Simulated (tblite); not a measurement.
# C3H12N2Si2: the cost of one run

Programs: tblite 0.8.0 and PySCF 2.14.0, with density-fitted response routines of our own. Each step states its level of theory. These are calculated values for one molecule in the gas phase, unless marked as measured. Atoms are numbered from 0 throughout.

## (1) The starting structure

19 atoms, charge 0, multiplicity 1; geometry from: force field or distance geometry start.

Bonds of the start (Å): C0–C1 1.50, C1–N2 1.44, N2–Si3 1.78, Si3–N4 1.79, N4–Si5 1.80, Si5–C6 1.87, Si5–N2 1.78, C0–H7 1.12, C0–H8 1.11, C0–H9 1.14, C1–H10 1.12, C1–H11 1.12, Si3–H12 1.47, Si3–H13 1.44, N4–H14 1.04, Si5–H15 1.44, C6–H16 1.13, C6–H17 1.11, C6–H18 1.11.

## (2) Relaxing the molecule with GFN2-xTB

The job: settings as JSON, then the geometry in Å.

```
{"job": {"kind": "relax", "xc": "GFN2-xTB", "basis": "xTB"}, "charge": 0, "multiplicity": 1}
C     -1.803100    -1.080000    -0.530800
C     -1.486400     0.282400    -1.070400
N     -0.278800     0.883000    -0.566300
Si    -0.283000     1.135900     1.193400
N      0.089100    -0.614700     1.314200
Si     0.946900    -0.368200    -0.253900
C      2.665300     0.354500    -0.068000
H     -2.102900    -1.097800     0.545100
H     -1.086700    -1.884100    -0.804500
H     -2.763200    -1.387200    -1.060800
H     -1.427600     0.194000    -2.185500
H     -2.389800     0.918100    -0.883600
H      0.831900     2.028500     1.555400
H     -1.506100     1.600600     1.804300
H      0.702400    -0.907200     2.095100
H      0.878100    -1.500900    -1.147100
H      2.644100     1.092500     0.789100
H      3.333100    -0.463200     0.268100
H      3.027000     0.823000    -1.001300
```

Command:

```sh
$ OMP_NUM_THREADS=1 python probes_run.py task.json out
```

One launch serves the whole session: the jobs run in the order shown.

Q: Estimate the wall time of this first job on 1 thread of Arm Neoverse N1, shared host.

About 2 s.
